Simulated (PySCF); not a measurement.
# BGeH5O2S: core binding energies at several levels of theory, part 2 of 3

PySCF 2.14.0. Atoms count from 0.

## 6. Core holes by ΔSCF: PBE, X2C

Job settings and geometry (Å):

```
{"job": {"kind": "xps", "xc": "PBE"}, "charge": 0, "multiplicity": 1}
O     -0.486520    -1.387994     0.786711
B     -0.785777    -0.265609     0.080125
O     -1.945454    -0.055952    -0.590654
Ge     0.695337     1.181268    -0.003550
S      2.519663     0.167179    -0.838020
H     -1.159657    -2.079175     0.779044
H     -2.586635    -0.776224    -0.545503
H      1.034148     1.801564     1.370524
H      0.411946     2.324663    -0.992927
H      2.354543    -0.931187    -0.068332
```

Method: delta-SCF UKS PBE, pcX-2 on the ionised atom, pcseg-1 elsewhere, spin-free X2C.

Standard output:

```text
ground state, core basis on atom 0 (O), 143 functions
  cycle   1  E = -2670.82963193  |g| = 9.86e-01
  cycle   2  E = -2670.35111260  |g| = 1.85e+00
  cycle   3  E = -2671.00677264  |g| = 1.39e-01
  cycle   4  E = -2671.00994559  |g| = 8.15e-02
  cycle   5  E = -2671.01112141  |g| = 3.61e-02
  cycle   6  E = -2671.01136921  |g| = 6.62e-03
  cycle   7  E = -2671.01138040  |g| = 1.51e-03
  cycle   8  E = -2671.01138256  |g| = 7.28e-04
  cycle   9  E = -2671.01138277  |g| = 1.52e-04
  E(ground) = -2671.01524115 Eh
hole in O 1s of atom 0
  cycle   1  E = -2650.40808970  |g| = 2.24e+00
  cycle   2  E = -2647.60533832  |g| = 2.88e+00
  cycle   3  E = -2650.72141109  |g| = 8.67e-01
  cycle   4  E = -2651.00391766  |g| = 6.18e-01
  cycle   5  E = -2651.19861487  |g| = 1.90e-01
  cycle   6  E = -2651.21190549  |g| = 9.31e-02
  cycle   7  E = -2651.21593669  |g| = 3.27e-02
  cycle   8  E = -2651.21659383  |g| = 8.54e-03
  cycle   9  E = -2651.21663759  |g| = 1.26e-03
  cycle  10  E = -2651.21663958  |g| = 4.93e-04
  E(ion) = -2651.22057538 Eh   <S^2> = 0.7562   hole on atom = 1.000   binding energy = 538.640 eV
ground state, core basis on atom 1 (B), 143 functions
  cycle   1  E = -2670.98249356  |g| = 6.81e-02
  cycle   2  E = -2670.98153632  |g| = 8.12e-02
  cycle   3  E = -2670.98260046  |g| = 3.39e-02
  cycle   4  E = -2670.98278446  |g| = 1.31e-02
  cycle   5  E = -2670.98281848  |g| = 1.53e-03
  cycle   6  E = -2670.98282053  |g| = 2.96e-04
  E(ground) = -2670.98655004 Eh
hole in B 1s of atom 1
  cycle   1  E = -2663.33760605  |g| = 1.19e+00
  cycle   2  E = -2660.63482066  |g| = 2.26e+00
  cycle   3  E = -2663.50845067  |g| = 5.66e-01
  cycle   4  E = -2663.32006886  |g| = 7.11e-01
  cycle   5  E = -2663.73577023  |g| = 1.68e-01
  cycle   6  E = -2663.75043655  |g| = 1.14e-01
  cycle   7  E = -2663.75556754  |g| = 3.92e-02
  cycle   8  E = -2663.75714393  |g| = 1.46e-02
  cycle   9  E = -2663.75726662  |g| = 9.29e-03
  cycle  10  E = -2663.75730965  |g| = 3.46e-03
  cycle  11  E = -2663.75731842  |g| = 5.07e-04
  cycle  12  E = -2663.75731822  |g| = 2.49e-04
  E(ion) = -2663.76104994 Eh   <S^2> = 0.7813   hole on atom = 1.000   binding energy = 196.616 eV
ground state, core basis on atom 4 (S), 154 functions
  cycle   1  E = -2671.11804426  |g| = 3.54e-01
  cycle   2  E = -2671.11807867  |g| = 4.75e-02
  cycle   3  E = -2671.11789729  |g| = 4.60e-02
  cycle   4  E = -2671.11833352  |g| = 1.42e-02
  cycle   5  E = -2671.11836883  |g| = 4.08e-03
  cycle   6  E = -2671.11837004  |g| = 9.32e-04
  cycle   7  E = -2671.11837451  |g| = 2.25e-04
  E(ground) = -2671.12224534 Eh
hole in S 1s of atom 4
  cycle   1  E = -2579.04354945  |g| = 5.17e+00
  cycle   2  E = -2576.93052338  |g| = 2.85e+00
  cycle   3  E = -2564.83009217  |g| = 3.33e+00
  cycle   4  E = -2580.17608474  |g| = 3.98e-01
  cycle   5  E = -2580.09467027  |g| = 6.06e-01
  cycle   6  E = -2580.25383437  |g| = 1.17e-01
  cycle   7  E = -2580.25875310  |g| = 5.93e-02
  cycle   8  E = -2580.26000122  |g| = 1.45e-02
  cycle   9  E = -2580.26011163  |g| = 5.17e-03
  cycle  10  E = -2580.26012963  |g| = 1.35e-03
  cycle  11  E = -2580.26013120  |g| = 2.81e-04
  E(ion) = -2580.26388295 Eh   <S^2> = 0.7512   hole on atom = 1.000   binding energy = 2472.382 eV
hole in S 2p of atom 4
  cycle   1  E = -2664.50548963  |g| = 1.53e+00
  cycle   2  E = -2662.28724796  |g| = 2.00e+00
  cycle   3  E = -2664.26776316  |g| = 1.10e+00
  cycle   4  E = -2664.91725691  |g| = 1.66e-01
  cycle   5  E = -2664.93700447  |g| = 9.65e-02
  cycle   6  E = -2664.94043504  |g| = 5.15e-02
  cycle   7  E = -2664.94131634  |g| = 2.34e-02
  cycle   8  E = -2664.94154375  |g| = 3.30e-03
  cycle   9  E = -2664.94155096  |g| = 7.02e-04
  cycle  10  E = -2664.94154896  |g| = 1.81e-04
  E(ion) = -2664.94526379 Eh   <S^2> = 0.7513   hole on atom = 1.001   binding energy = 168.084 eV
  2p3/2 = 167.814 eV   2p1/2 = 169.055 eV
```

It took 15 s on 1 thread of Arm Neoverse V2, shared host; peak memory 0.5 GiB.

The holes in one table. −ε is the ground-state orbital energy:

| hole | stands for | environment | ΔSCF (eV; 2p as the shell's mean) | −ε (eV) | ⟨S²⟩ |
| --- | --- | --- | --- | --- | --- |
| O1s on O0 | O0, O2 | oxygen bonded to B, H | 538.64 | 511.6 | 0.756 |
| B1s on B1 | B1 | boron bonded to Ge, 2 O | 196.62 | 178.7 | 0.781 |
| S1s on S4 | S4 | sulfur bonded to Ge, H | 2472.38 | 2402.5 | 0.751 |
| S2p on S4 | S4 | sulfur bonded to Ge, H | 168.23 | 154.3 | 0.751 |

Each hole run stands for the others of its class of like atoms.

With the spin-orbit splitting: S4 2p3/2 167.81, 2p1/2 169.05 eV. The table gives each 2p level as the mean over the whole 2p shell (two parts 2p3/2, one part 2p1/2), which differs a little from the single hole in the log.

## 7. Core-electron binding energies: HF, X2C

Settings changed since step 6:

```diff
@@ -1,2 +1,2 @@
-{"job": {"kind": "xps", "xc": "PBE"}, "charge": 0, "multiplicity": 1}
+{"job": {"kind": "xps", "xc": "HF"}, "charge": 0, "multiplicity": 1}
 O     -0.486520    -1.387994     0.786711
```

With the program's defaults for keys left out, this is: delta-SCF UKS HF, pcX-2 on the ionised atom, pcseg-1 elsewhere, spin-free X2C.

Standard output:

```text
ground state, core basis on atom 0 (O), 143 functions
  cycle   1  E = -2668.24313126  |g| = 6.54e-01
  cycle   2  E = -2668.33007334  |g| = 3.42e-01
  cycle   3  E = -2668.35118913  |g| = 5.93e-02
  cycle   4  E = -2668.35246888  |g| = 1.31e-02
  cycle   5  E = -2668.35255542  |g| = 3.23e-03
  cycle   6  E = -2668.35256081  |g| = 9.87e-04
  cycle   7  E = -2668.35256136  |g| = 3.09e-04
  E(ground) = -2668.35256136 Eh
hole in O 1s of atom 0
  cycle   1  E = -2647.73964962  |g| = 2.20e+00
  cycle   2  E = -2648.27188489  |g| = 1.12e+00
  cycle   3  E = -2648.53347658  |g| = 1.05e-01
  cycle   4  E = -2648.53661531  |g| = 2.97e-02
  cycle   5  E = -2648.53703379  |g| = 1.46e-02
  cycle   6  E = -2648.53723236  |g| = 5.10e-03
  cycle   7  E = -2648.53726501  |g| = 1.52e-03
  cycle   8  E = -2648.53726806  |g| = 5.03e-04
  cycle   9  E = -2648.53726837  |g| = 1.76e-04
  E(ion) = -2648.53726837 Eh   <S^2> = 0.7676   hole on atom = 1.000   binding energy = 539.202 eV
ground state, core basis on atom 1 (B), 143 functions
  cycle   1  E = -2668.32390792  |g| = 4.28e-02
  cycle   2  E = -2668.32415869  |g| = 2.03e-02
  cycle   3  E = -2668.32422778  |g| = 4.37e-03
  cycle   4  E = -2668.32423177  |g| = 6.08e-04
  cycle   5  E = -2668.32423189  |g| = 2.60e-04
  E(ground) = -2668.32423189 Eh
hole in B 1s of atom 1
  cycle   1  E = -2660.65018229  |g| = 1.16e+00
  cycle   2  E = -2660.92700856  |g| = 5.36e-01
  cycle   3  E = -2661.03877260  |g| = 1.44e-01
  cycle   4  E = -2661.04753156  |g| = 3.51e-02
  cycle   5  E = -2661.04833240  |g| = 1.34e-02
  cycle   6  E = -2661.04863660  |g| = 6.59e-03
  cycle   7  E = -2661.04874881  |g| = 3.56e-03
  cycle   8  E = -2661.04891778  |g| = 5.88e-03
  cycle   9  E = -2661.04877474  |g| = 1.84e-03
  cycle  10  E = -2661.04877476  |g| = 7.90e-04
  cycle  11  E = -2661.04878073  |g| = 1.18e-03
  cycle  12  E = -2661.04877513  |g| = 4.01e-04
  E(ion) = -2661.04877513 Eh   <S^2> = 0.7784   hole on atom = 1.000   binding energy = 197.975 eV
ground state, core basis on atom 4 (S), 154 functions
  cycle   1  E = -2668.45610238  |g| = 9.91e-02
  cycle   2  E = -2668.45631880  |g| = 8.96e-03
  cycle   3  E = -2668.45633043  |g| = 2.78e-03
  cycle   4  E = -2668.45633221  |g| = 9.55e-04
  cycle   5  E = -2668.45633257  |g| = 3.31e-04
  E(ground) = -2668.45633257 Eh
hole in S 1s of atom 4
  cycle   1  E = -2576.23192253  |g| = 5.05e+00
  cycle   2  E = -2577.27548447  |g| = 1.13e+00
  cycle   3  E = -2577.41033266  |g| = 1.19e-01
  cycle   4  E = -2577.41394178  |g| = 1.93e-02
  cycle   5  E = -2577.41410591  |g| = 4.37e-03
  cycle   6  E = -2577.41413022  |g| = 2.09e-03
  cycle   7  E = -2577.41413776  |g| = 1.14e-03
  cycle   8  E = -2577.41414052  |g| = 6.13e-04
  cycle   9  E = -2577.41414135  |g| = 2.86e-04
  E(ion) = -2577.41414135 Eh   <S^2> = 0.7539   hole on atom = 1.000   binding energy = 2477.384 eV
hole in S 2p of atom 4
  cycle   1  E = -2661.83940644  |g| = 1.49e+00
  cycle   2  E = -2662.20845128  |g| = 5.43e-01
  cycle   3  E = -2662.26400953  |g| = 2.86e-02
  cycle   4  E = -2662.26453162  |g| = 9.97e-03
  cycle   5  E = -2662.26461695  |g| = 4.01e-03
  cycle   6  E = -2662.26463867  |g| = 1.58e-03
  cycle   7  E = -2662.26464184  |g| = 7.36e-04
  cycle   8  E = -2662.26464261  |g| = 3.60e-04
  E(ion) = -2662.26464261 Eh   <S^2> = 0.7575   hole on atom = 1.001   binding energy = 168.484 eV
  2p3/2 = 168.109 eV   2p1/2 = 169.295 eV
```

It took 23 s on 1 thread of Arm Neoverse V2, shared host; peak memory 0.58 GiB.

The holes in one table. −ε is the ground-state orbital energy:

| hole | stands for | environment | ΔSCF (eV; 2p as the shell's mean) | −ε (eV) | ⟨S²⟩ |
| --- | --- | --- | --- | --- | --- |
| O1s on O0 | O0, O2 | oxygen bonded to B, H | 539.20 | 560.9 | 0.768 |
| B1s on B1 | B1 | boron bonded to Ge, 2 O | 197.98 | 208.8 | 0.778 |
| S1s on S4 | S4 | sulfur bonded to Ge, H | 2477.38 | 2509.6 | 0.754 |
| S2p on S4 | S4 | sulfur bonded to Ge, H | 168.50 | 180.1 | 0.757 |

Each hole run stands for the others of its class of like atoms.

With the spin-orbit splitting: S4 2p3/2 168.11, 2p1/2 169.29 eV. The table gives each 2p level as the mean over the whole 2p shell (two parts 2p3/2, one part 2p1/2), which differs a little from the single hole in the log.

## 8. Core holes by ΔSCF: SCAN, X2C

Settings changed since step 7:

```diff
@@ -1,2 +1,2 @@
-{"job": {"kind": "xps", "xc": "HF"}, "charge": 0, "multiplicity": 1}
+{"job": {"kind": "xps", "basis": "pcX-1"}, "charge": 0, "multiplicity": 1}
 O     -0.486520    -1.387994     0.786711
```

Level: delta-SCF UKS SCAN, pcX-1 on the ionised atom, pcseg-1 elsewhere, spin-free X2C.

Standard output:

```text
ground state, core basis on atom 0 (O), 122 functions
  cycle   1  E = -2671.40247833  |g| = 9.21e-01
  cycle   2  E = -2671.14496980  |g| = 1.49e+00
  cycle   3  E = -2671.55520840  |g| = 1.10e-01
  cycle   4  E = -2671.55762159  |g| = 4.53e-02
  cycle   5  E = -2671.55798360  |g| = 2.31e-02
  cycle   6  E = -2671.55807490  |g| = 5.14e-03
  cycle   7  E = -2671.55808121  |g| = 1.63e-03
  cycle   8  E = -2671.55808018  |g| = 3.25e-04
  E(ground) = -2671.70882739 Eh
hole in O 1s of atom 0
  cycle   1  E = -2650.92363400  |g| = 2.21e+00
  cycle   2  E = -2648.59329181  |g| = 2.57e+00
  cycle   3  E = -2651.26678669  |g| = 8.44e-01
  cycle   4  E = -2651.61194743  |g| = 4.44e-01
  cycle   5  E = -2651.70488909  |g| = 1.66e-01
  cycle   6  E = -2651.71669913  |g| = 7.00e-02
  cycle   7  E = -2651.71892710  |g| = 2.31e-02
  cycle   8  E = -2651.71923191  |g| = 7.24e-03
  cycle   9  E = -2651.71926100  |g| = 1.25e-03
  cycle  10  E = -2651.71926100  |g| = 5.60e-04
  cycle  11  E = -2651.71926276  |g| = 1.69e-04
  E(ion) = -2651.87225835 Eh   <S^2> = 0.7609   hole on atom = 1.000   binding energy = 539.781 eV
ground state, core basis on atom 1 (B), 122 functions
  cycle   1  E = -2671.55565742  |g| = 3.11e-02
  cycle   2  E = -2671.55545734  |g| = 4.07e-02
  cycle   3  E = -2671.55576554  |g| = 9.28e-03
  cycle   4  E = -2671.55577768  |g| = 4.12e-03
  cycle   5  E = -2671.55578051  |g| = 6.48e-04
  cycle   6  E = -2671.55577986  |g| = 2.24e-04
  E(ground) = -2671.71041004 Eh
hole in B 1s of atom 1
  cycle   1  E = -2663.88934230  |g| = 1.17e+00
  cycle   2  E = -2661.60580837  |g| = 2.02e+00
  cycle   3  E = -2664.03055311  |g| = 5.88e-01
  cycle   4  E = -2664.24992974  |g| = 2.75e-01
  cycle   5  E = -2664.28448621  |g| = 1.34e-01
  cycle   6  E = -2664.29274483  |g| = 5.51e-02
  cycle   7  E = -2664.29374331  |g| = 2.56e-02
  cycle   8  E = -2664.29405830  |g| = 9.13e-03
  cycle   9  E = -2664.29409495  |g| = 3.09e-03
  cycle  10  E = -2664.29410131  |g| = 1.52e-03
  cycle  11  E = -2664.29410607  |g| = 8.08e-04
  cycle  12  E = -2664.29410746  |g| = 2.09e-04
  E(ion) = -2664.44889902 Eh   <S^2> = 0.7851   hole on atom = 1.000   binding energy = 197.596 eV
ground state, core basis on atom 4 (S), 134 functions
  cycle   1  E = -2671.70121054  |g| = 2.62e-01
  cycle   2  E = -2671.70113904  |g| = 3.59e-02
  cycle   3  E = -2671.70069901  |g| = 5.05e-02
  cycle   4  E = -2671.70153101  |g| = 4.01e-03
  cycle   5  E = -2671.70153409  |g| = 1.16e-03
  cycle   6  E = -2671.70153347  |g| = 2.74e-04
  E(ground) = -2671.83944747 Eh
hole in S 1s of atom 4
  cycle   1  E = -2579.48418170  |g| = 5.08e+00
  cycle   2  E = -2579.86703739  |g| = 2.11e+00
  cycle   3  E = -2580.29652853  |g| = 8.66e-01
  cycle   4  E = -2580.64915402  |g| = 3.02e-01
  cycle   5  E = -2580.69604367  |g| = 7.30e-02
  cycle   6  E = -2580.69780278  |g| = 4.04e-02
  cycle   7  E = -2580.69829315  |g| = 1.83e-02
  cycle   8  E = -2580.69843160  |g| = 4.35e-03
  cycle   9  E = -2580.69843979  |g| = 2.29e-03
  cycle  10  E = -2580.69843844  |g| = 3.53e-04
  E(ion) = -2580.82924961 Eh   <S^2> = 0.7514   hole on atom = 1.000   binding energy = 2476.514 eV
hole in S 2p of atom 4
  cycle   1  E = -2665.04169467  |g| = 1.51e+00
  cycle   2  E = -2665.03053177  |g| = 1.19e+00
  cycle   3  E = -2665.44885534  |g| = 2.33e-01
  cycle   4  E = -2665.47644477  |g| = 9.37e-02
  cycle   5  E = -2665.48063294  |g| = 4.19e-02
  cycle   6  E = -2665.48117851  |g| = 2.07e-02
  cycle   7  E = -2665.48133952  |g| = 6.16e-03
  cycle   8  E = -2665.48135775  |g| = 1.79e-03
  cycle   9  E = -2665.48135947  |g| = 9.62e-04
  cycle  10  E = -2665.48135963  |g| = 2.64e-04
  E(ion) = -2665.62721235 Eh   <S^2> = 0.7529   hole on atom = 1.001   binding energy = 169.044 eV
  2p3/2 = 168.833 eV   2p1/2 = 170.080 eV
```

Run time: 18 s. Hardware: 1 thread of Arm Neoverse V2, shared host; peak memory 0.49 GiB.

The holes in one table. −ε is the ground-state orbital energy:

| hole | stands for | environment | ΔSCF (eV; 2p as the shell's mean) | −ε (eV) | ⟨S²⟩ |
| --- | --- | --- | --- | --- | --- |
| O1s on O0 | O0, O2 | oxygen bonded to B, H | 539.78 | 517.4 | 0.761 |
| B1s on B1 | B1 | boron bonded to Ge, 2 O | 197.60 | 181.7 | 0.785 |
| S1s on S4 | S4 | sulfur bonded to Ge, H | 2476.51 | 2414.4 | 0.751 |
| S2p on S4 | S4 | sulfur bonded to Ge, H | 169.25 | 157.6 | 0.753 |

Each hole run stands for the others of its class of like atoms.

With the spin-orbit splitting: S4 2p3/2 168.83, 2p1/2 170.08 eV. The table gives each 2p level as the mean over the whole 2p shell (two parts 2p3/2, one part 2p1/2), which differs a little from the single hole in the log.

## 9. Core-electron binding energies: SCAN, X2C

Settings changed since step 8:

```diff
@@ -1,2 +1,2 @@
-{"job": {"kind": "xps", "basis": "pcX-1"}, "charge": 0, "multiplicity": 1}
+{"job": {"kind": "xps", "basis": "def2-TZVP"}, "charge": 0, "multiplicity": 1}
 O     -0.486520    -1.387994     0.786711
```

Method: delta-SCF UKS SCAN, def2-TZVP on the ionised atom, pcseg-1 elsewhere, spin-free X2C.

Standard output:

```text
ground state, core basis on atom 0 (O), 129 functions
  cycle   1  E = -2671.43928501  |g| = 9.35e-01
  cycle   2  E = -2671.14481253  |g| = 1.55e+00
  cycle   3  E = -2671.59851125  |g| = 1.21e-01
  cycle   4  E = -2671.60110352  |g| = 6.16e-02
  cycle   5  E = -2671.60177218  |g| = 2.38e-02
  cycle   6  E = -2671.60188147  |g| = 4.39e-03
  cycle   7  E = -2671.60188435  |g| = 1.47e-03
  cycle   8  E = -2671.60188429  |g| = 3.74e-04
  E(ground) = -2671.75330838 Eh
hole in O 1s of atom 0
  cycle   1  E = -2650.96170309  |g| = 2.13e+00
  cycle   2  E = -2648.65966744  |g| = 2.37e+00
  cycle   3  E = -2651.23428529  |g| = 8.97e-01
  cycle   4  E = -2651.66006035  |g| = 4.05e-01
  cycle   5  E = -2651.72737527  |g| = 1.84e-01
  cycle   6  E = -2651.74076869  |g| = 7.69e-02
  cycle   7  E = -2651.74345376  |g| = 2.34e-02
  cycle   8  E = -2651.74378378  |g| = 7.01e-03
  cycle   9  E = -2651.74381616  |g| = 1.21e-03
  cycle  10  E = -2651.74381719  |g| = 5.86e-04
  cycle  11  E = -2651.74381855  |g| = 1.74e-04
  E(ion) = -2651.89726854 Eh   <S^2> = 0.7607   hole on atom = 1.000   binding energy = 540.310 eV
ground state, core basis on atom 1 (B), 129 functions
  cycle   1  E = -2671.57693761  |g| = 7.22e-02
  cycle   2  E = -2671.57500105  |g| = 1.24e-01
  cycle   3  E = -2671.57788347  |g| = 1.12e-02
  cycle   4  E = -2671.57790858  |g| = 5.09e-03
  cycle   5  E = -2671.57791351  |g| = 1.12e-03
  cycle   6  E = -2671.57791399  |g| = 2.83e-04
  E(ground) = -2671.73232887 Eh
hole in B 1s of atom 1
  cycle   1  E = -2663.91077700  |g| = 1.15e+00
  cycle   2  E = -2661.67355829  |g| = 1.89e+00
  cycle   3  E = -2664.00234047  |g| = 6.29e-01
  cycle   4  E = -2664.27526914  |g| = 2.31e-01
  cycle   5  E = -2664.29473503  |g| = 1.42e-01
  cycle   6  E = -2664.30343879  |g| = 6.17e-02
  cycle   7  E = -2664.30483419  |g| = 2.41e-02
  cycle   8  E = -2664.30515406  |g| = 7.54e-03
  cycle   9  E = -2664.30518077  |g| = 3.13e-03
  cycle  10  E = -2664.30518926  |g| = 1.36e-03
  cycle  11  E = -2664.30519197  |g| = 8.06e-04
  cycle  12  E = -2664.30519077  |g| = 2.40e-04
  E(ion) = -2664.46044031 Eh   <S^2> = 0.7760   hole on atom = 1.000   binding energy = 197.878 eV
ground state, core basis on atom 4 (S), 131 functions
  cycle   1  E = -2671.59047908  |g| = 4.91e-02
  cycle   2  E = -2671.58994655  |g| = 5.88e-02
  cycle   3  E = -2671.59104738  |g| = 1.25e-02
  cycle   4  E = -2671.59107483  |g| = 3.96e-03
  cycle   5  E = -2671.59108107  |g| = 1.05e-03
  cycle   6  E = -2671.59108402  |g| = 3.75e-04
  E(ground) = -2671.73147365 Eh
hole in S 1s of atom 4
  cycle   1  E = -2579.35209818  |g| = 3.44e+00
  cycle   2  E = -2577.66375301  |g| = 2.23e+00
  cycle   3  E = -2571.07030128  |g| = 2.69e+00
  cycle   4  E = -2580.36026489  |g| = 4.20e-01
  cycle   5  E = -2580.32809206  |g| = 4.59e-01
  cycle   6  E = -2580.43167984  |g| = 5.59e-02
  cycle   7  E = -2580.43372018  |g| = 2.16e-02
  cycle   8  E = -2580.43398579  |g| = 9.04e-03
  cycle   9  E = -2580.43402914  |g| = 2.65e-03
  cycle  10  E = -2580.43402858  |g| = 1.52e-03
  cycle  11  E = -2580.43403086  |g| = 3.20e-04
  E(ion) = -2580.56889268 Eh   <S^2> = 0.7513   hole on atom = 1.000   binding energy = 2480.660 eV
hole in S 2p of atom 4
  cycle   1  E = -2664.92315244  |g| = 1.46e+00
  cycle   2  E = -2664.73990428  |g| = 1.20e+00
  cycle   3  E = -2665.27990447  |g| = 3.43e-01
  cycle   4  E = -2665.34958065  |g| = 1.29e-01
  cycle   5  E = -2665.35549962  |g| = 6.04e-02
  cycle   6  E = -2665.35699646  |g| = 1.97e-02
  cycle   7  E = -2665.35714325  |g| = 7.33e-03
  cycle   8  E = -2665.35716422  |g| = 3.40e-03
  cycle   9  E = -2665.35716869  |g| = 8.66e-04
  cycle  10  E = -2665.35716984  |g| = 3.15e-04
  E(ion) = -2665.50575426 Eh   <S^2> = 0.7531   hole on atom = 1.001   binding energy = 169.410 eV
  2p3/2 = 169.186 eV   2p1/2 = 170.408 eV
```

Run time: 21 s. Hardware: 1 thread of Arm Neoverse V2, shared host; peak memory 0.49 GiB.

The holes in one table. −ε is the ground-state orbital energy:

| hole | stands for | environment | ΔSCF (eV; 2p as the shell's mean) | −ε (eV) | ⟨S²⟩ |
| --- | --- | --- | --- | --- | --- |
| O1s on O0 | O0, O2 | oxygen bonded to B, H | 540.31 | 517.6 | 0.761 |
| B1s on B1 | B1 | boron bonded to Ge, 2 O | 197.88 | 181.7 | 0.776 |
| S1s on S4 | S4 | sulfur bonded to Ge, H | 2480.66 | 2415.6 | 0.751 |
| S2p on S4 | S4 | sulfur bonded to Ge, H | 169.59 | 157.8 | 0.753 |

Each hole run stands for the others of its class of like atoms.

With the spin-orbit splitting: S4 2p3/2 169.19, 2p1/2 170.41 eV. The table gives each 2p level as the mean over the whole 2p shell (two parts 2p3/2, one part 2p1/2), which differs a little from the single hole in the log.

(Continued in part 3 of 3.)
